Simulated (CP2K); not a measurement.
# C7H16 (2,2-dimethylpentane): GFN0-xTB, part 2 of 2

CP2K 2026.2. The steps go on from the part before.

### 3 The distorted shape, same level

molecule.xyz

```xyz
23

C      2.407534    -1.506207     0.491957
C      0.510900    -1.791600    -0.241100
C     -0.160300    -0.592900    -0.906000
C     -0.524700     0.639700    -0.056100
C     -1.167800     0.224500     1.263300
C     -1.530700     1.465100    -0.858000
C      0.690700     1.524600     0.219400
H      2.865434    -2.462607     0.756257
H      3.051934    -1.023507    -0.248343
H      2.416734    -0.887407     1.390757
H      0.549600    -2.588000    -0.992400
H     -0.133300    -2.177200     0.556100
H     -1.090900    -0.960500    -1.354800
H      0.460400    -0.255400    -1.746000
H     -0.464500    -0.308400     1.907800
H     -2.030200    -0.427400     1.095100
H     -1.516900     1.103600     1.812400
H     -2.451500     0.901900    -1.034000
H     -1.793700     2.385000    -0.328000
H     -1.118400     1.746000    -1.831700
H      0.386200     2.432400     0.748700
H      1.169000     1.830500    -0.715500
H      1.441500     1.024000     0.830400
```

run.py

```python
import numpy as np
from ase.io import read
from ase.calculators.cp2k import CP2K

atoms = read("molecule.xyz")
atoms.set_cell([15.5, 15.0, 13.7])
atoms.center()
inp = """
&FORCE_EVAL
  METHOD QUICKSTEP
  &DFT
    CHARGE 0
    MULTIPLICITY 1
    &QS
      METHOD XTB
      EPS_DEFAULT 1.0E-10
      &XTB
        GFN_TYPE 0
        CHECK_ATOMIC_CHARGES F
      &END XTB
    &END QS
    # cluster boundary conditions
    &POISSON
      PERIODIC NONE
      POISSON_SOLVER ANALYTIC
    &END POISSON
    &SCF
      SCF_GUESS ATOMIC
      EPS_SCF 1.0E-06
      MAX_SCF 150
      ADDED_MOS 2
      &DIAGONALIZATION
        ALGORITHM STANDARD
      &END DIAGONALIZATION
      &MIXING
        METHOD DIRECT_P_MIXING
        ALPHA 0.4
      &END MIXING
      &SMEAR ON
        METHOD FERMI_DIRAC
        ELECTRONIC_TEMPERATURE [K] 300
      &END SMEAR
    &END SCF
    &PRINT
      &MOMENTS
        PERIODIC F
        REFERENCE COM
        MAX_MOMENT 1
      &END MOMENTS
      &MO ON
        ENERGIES T
        OCCUPATION_NUMBERS T
        NDIGITS 6
        &EACH
          QS_SCF 0
        &END EACH
        ADD_LAST NUMERIC
      &END MO
      &HIRSHFELD OFF
      &END HIRSHFELD
    &END PRINT
  &END DFT
  # atoms, cell and kinds
  &SUBSYS
  &END SUBSYS
&END FORCE_EVAL
"""
calc = CP2K(command="cp2k.psmp -s", label="job", inp=inp, basis_set=None, basis_set_file=None, potential_file=None, pseudo_potential=None, xc=None, cutoff=None, max_scf=None, charge=None, uks=False,
            force_eval_method=None, print_level="LOW", poisson_solver=None, stress_tensor=False)
atoms.calc = calc
print("E / eV:", round(atoms.get_potential_energy(), 6))
forces = atoms.get_forces()
print(np.array2string(forces, precision=5, suppress_small=True))
print("largest force / (eV/A): %.4f" % np.linalg.norm(forces, axis=1).max())
```

Started as:

```bash
$ OMP_NUM_THREADS=1 python run.py
```

The program printed:

```text
E / eV: -643.757314
[[-1.59609 -0.25888 -0.68285]
 [ 1.41828  0.31989  0.59597]
 [ 0.48762  0.33511  0.06862]
 [ 0.07225 -0.1183   0.05787]
 [-0.06064 -0.01669  0.0917 ]
 [-0.07825  0.05415 -0.07849]
 [ 0.02151  0.02746 -0.0524 ]
 [-0.57765 -0.11561 -0.24629]
 [-0.59968 -0.08496 -0.21249]
 [-0.60749 -0.04236 -0.17865]
 [ 0.68033  0.17259  0.15176]
 [ 0.57652  0.26687  0.3059 ]
 [ 0.07039 -0.13423  0.18948]
 [ 0.01974  0.00842  0.13815]
 [ 0.04401  0.0607  -0.12672]
 [ 0.09837  0.06129 -0.10885]
 [ 0.06021  0.00128 -0.1213 ]
 [ 0.11366 -0.03397  0.07375]
 [ 0.08312 -0.11318  0.04368]
 [ 0.06101 -0.08118  0.11648]
 [-0.0778  -0.11164 -0.03584]
 [-0.1071  -0.08475  0.00941]
 [-0.10232 -0.11199  0.00112]]
largest force / (eV/A): 1.7552
```

job.out:

```text
CP2K| version string:                                       CP2K version 2026.2
 CP2K| Input file name                                                   job.inp

 GLOBAL| Basis set file name                                           BASIS_SET
 GLOBAL| Potential file name                                           POTENTIAL
 GLOBAL| Coordinate file name                                      __STD_INPUT__
 GLOBAL| Method name                                                        CP2K
 GLOBAL| Project name                                                        job
 GLOBAL| Run type                                                   ENERGY_FORCE
 GLOBAL| FFT library                                                       FFTW3
 GLOBAL| Diagonalization library                                       ScaLAPACK
 GLOBAL| Global print level                                                  LOW
 GLOBAL| Total number of message passing processes                             1
 GLOBAL| Number of threads for this process                                    1
 GLOBAL| CPU model name           Intel(R) Xeon(R) Platinum 8259CL CPU @ 2.50GHz

 GENERATE|  Preliminary Number of Bonds generated:                             0
 GENERATE|  Achieved consistency in connectivity generation.

 *** WARNING in qs_kind_types.F:2330 :: Information provided in the input ***
 *** file regarding BASIS for KIND <C> will be ignored!                   ***

 *** WARNING in qs_kind_types.F:2330 :: Information provided in the input ***
 *** file regarding BASIS for KIND <H> will be ignored!                   ***

 TOTAL NUMBERS AND MAXIMUM NUMBERS

  Total number of            - Atomic kinds:                                   2
                             - Atoms:                                         23
                             - Shell sets:                                    46
                             - Shells:                                        46
                             - Primitive Cartesian functions:                340
                             - Cartesian basis functions:                     60
                             - Spherical basis functions:                     60

  Maximum angular momentum of the orbital basis functions:                     1
                        added MOs                                         2    0
                        --------------------------------------------------------
                        Smear method:                                FERMI_DIRAC
                        Electronic temperature [K]:                        300.0
                        Electronic temperature [a.u.]:                  9.50E-04
                        Accuracy threshold:                             1.00E-10
                        --------------------------------------------------------
                        No outer SCF
 EEQ| Molecular solver time[s]                                             0.000

 Extrapolation method: initial_guess

 Number of electrons:                                                         44
 Number of occupied orbitals:                                                 22
 Number of molecular orbitals:                                                24

 Number of orbital functions:                                                 60
 Number of independent orbital functions:                                     60

 MO| EIGENVALUES AND OCCUPATION NUMBERS
 MO|
 MO|  Index      Eigenvalue [a.u.]        Eigenvalue [eV]             Occupation
 MO|      1              -0.638903             -17.385431               2.000000
 MO|      2              -0.628486             -17.101972               2.000000
 MO|      3              -0.625779             -17.028300               2.000000
 MO|      4              -0.623042             -16.953840               2.000000
 MO|      5              -0.620814             -16.893216               2.000000
 MO|      6              -0.602835             -16.403969               2.000000
 MO|      7              -0.575734             -15.666530               2.000000
 MO|      8              -0.558571             -15.199481               2.000000
 MO|      9              -0.553771             -15.068872               2.000000
 MO|     10              -0.546313             -14.865926               2.000000
 MO|     11              -0.533417             -14.515013               2.000000
 MO|     12              -0.527120             -14.343659               2.000000
 MO|     13              -0.524184             -14.263759               2.000000
 MO|     14              -0.521764             -14.197924               2.000000
 MO|     15              -0.513842             -13.982338               2.000000
 MO|     16              -0.511409             -13.916160               2.000000
 MO|     17              -0.508758             -13.844009               2.000000
 MO|     18              -0.500259             -13.612733               2.000000
 MO|     19              -0.479165             -13.038741               2.000000
 MO|     20              -0.474250             -12.905001               2.000000
 MO|     21              -0.469645             -12.779689               2.000000
 MO|     22              -0.450205             -12.250712               2.000000
 MO|     23              -0.283373              -7.710975               0.000000
 MO|     24              -0.151232              -4.115245               0.000000
 MO| Sum:                                                              44.000000
 MO| E(Fermi):           -0.315641 a.u.         -8.589019 eV
 MO| Band gap:            0.166832 a.u.          4.539737 eV

 Diagonalization                       Time:      0.00            -23.6576469988
  Core Hamiltonian energy:                                    -23.97652969791659
  Repulsive potential energy:                                   0.35802228567393
  SRB Correction energy:                                        0.00000000000000
  Charge equilibration energy:                                 -0.03128558576711
  Dispersion energy:                                           -0.00785400081727
  Electronic entropic energy:                                  -0.00000000000000
  Fermi energy:                                                -0.31564065019633

  Total energy:                                               -23.65764699882704

 TB_DIPOLE| Dipole type                                             non-periodic
 TB_DIPOLE| Ref. Point [Bohr]      14.16226058      14.31795904      12.86921311
 TB_DIPOLE| Moment [a.u.]          -0.23511029       0.03036377      -0.09048672
 TB_DIPOLE| Moment [Debye]         -0.59759070       0.07717701      -0.22999428
 TB_DIPOLE| Derivative [a.u.]       0.00000000       0.00000000       0.00000000

 MO| EIGENVALUES AND OCCUPATION NUMBERS
 MO|
 MO|  Index      Eigenvalue [a.u.]        Eigenvalue [eV]             Occupation
 MO|      1              -0.638903             -17.385431               2.000000
 MO|      2              -0.628486             -17.101972               2.000000
 MO|      3              -0.625779             -17.028300               2.000000
 MO|      4              -0.623042             -16.953840               2.000000
 MO|      5              -0.620814             -16.893216               2.000000
 MO|      6              -0.602835             -16.403969               2.000000
 MO|      7              -0.575734             -15.666530               2.000000
 MO|      8              -0.558571             -15.199481               2.000000
 MO|      9              -0.553771             -15.068872               2.000000
 MO|     10              -0.546313             -14.865926               2.000000
 MO|     11              -0.533417             -14.515013               2.000000
 MO|     12              -0.527120             -14.343659               2.000000
 MO|     13              -0.524184             -14.263759               2.000000
 MO|     14              -0.521764             -14.197924               2.000000
 MO|     15              -0.513842             -13.982338               2.000000
 MO|     16              -0.511409             -13.916160               2.000000
 MO|     17              -0.508758             -13.844009               2.000000
 MO|     18              -0.500259             -13.612733               2.000000
 MO|     19              -0.479165             -13.038741               2.000000
 MO|     20              -0.474250             -12.905001               2.000000
 MO|     21              -0.469645             -12.779689               2.000000
 MO|     22              -0.450205             -12.250712               2.000000
 MO|     23              -0.283373              -7.710975               0.000000
 MO|     24              -0.151232              -4.115245               0.000000
 MO| Sum:                                                              44.000000
 MO| E(Fermi):           -0.315641 a.u.         -8.589019 eV
 MO| Band gap:            0.166832 a.u.          4.539737 eV

 EEQ| Molecular solver time[s]                                             0.000
 EEQ| Molecular solver time[s]                                             0.000

 ENERGY| Total FORCE_EVAL ( QS ) energy [hartree]            -23.657646998827037

 -------------------------------------------------------------------------------
 -                                                                             -
 -                                T I M I N G                                  -
 -                                                                             -
 -------------------------------------------------------------------------------
 SUBROUTINE                       CALLS  ASD         SELF TIME        TOTAL TIME
                                MAXIMUM       AVERAGE  MAXIMUM  AVERAGE  MAXIMUM
 CP2K                                 1  1.0    0.088    0.088    0.127    0.127
 qs_forces                            1  2.0    0.000    0.000    0.022    0.022
 qs_energies                          1  3.0    0.000    0.000    0.014    0.014
 build_gfn0_xtb_matrices              2  4.0    0.011    0.011    0.012    0.012
 read_input                           1  2.0    0.005    0.005    0.007    0.007
 qs_init_subsys                       1  2.0    0.002    0.002    0.007    0.007
 qs_energies_init_hamiltonians        1  4.0    0.000    0.000    0.006    0.006
 init_scf_run                         1  4.0    0.000    0.000    0.004    0.004
 parser_read_line                   275  4.4    0.000    0.000    0.004    0.004
 cp_dbcsr_plus_fm_fm_t                3  7.0    0.000    0.000    0.004    0.004
 parser_read_line_low                 3  4.3    0.003    0.003    0.003    0.003
 do_nonscf                            1  4.0    0.000    0.000    0.003    0.003
 scf_env_initial_rho_setup            1  5.0    0.000    0.000    0.003    0.003
 calculate_first_density_matrix       1  6.0    0.000    0.000    0.003    0.003
 section_vals_parse                  21  6.0    0.000    0.000    0.003    0.003
 -------------------------------------------------------------------------------

 -------------------------------------------------------------------------------
```

It took 2.3 s on 1 thread of Intel Xeon Platinum 8259CL at 2.50GHz (Skylake/Cascade Lake), shared host; peak memory 0.18 GiB.

### 4 Outcome

This closing draws on all 2 parts.

Level: GFN0-xTB.

```
                                                         quantity          value
                                        first shape: total energy   -23.72157 Eh
           first shape: dipole moment (from atomic charges alone)         0.10 D
                                         first shape: HOMO energy      -12.68 eV
                                         first shape: LUMO energy       -4.15 eV
                                       first shape: HOMO–LUMO gap        8.53 eV
                                   first shape: dispersion energy  -20.91 kJ/mol
                                    distorted shape: total energy   -23.65765 Eh
       distorted shape: dipole moment (from atomic charges alone)         0.64 D
                                     distorted shape: HOMO energy      -12.25 eV
                                     distorted shape: LUMO energy       -7.71 eV
                                   distorted shape: HOMO–LUMO gap        4.54 eV
                               distorted shape: dispersion energy  -20.62 kJ/mol
energy change with the C1–C2 bond stretched from 1.521 to 2.053 Å       1.740 eV
```

With the C1–C2 bond stretched from 1.521 to 2.053 Å the energy rises by 1.74 eV (40 kcal/mol). The first shape isn't relaxed at this level, so the change isn't measured from a minimum. The dipole (first shape) comes from point charges on the atoms alone, without atomic dipoles, so it is partial. The dipole (distorted shape) comes from point charges on the atoms alone, without atomic dipoles, so it is partial.
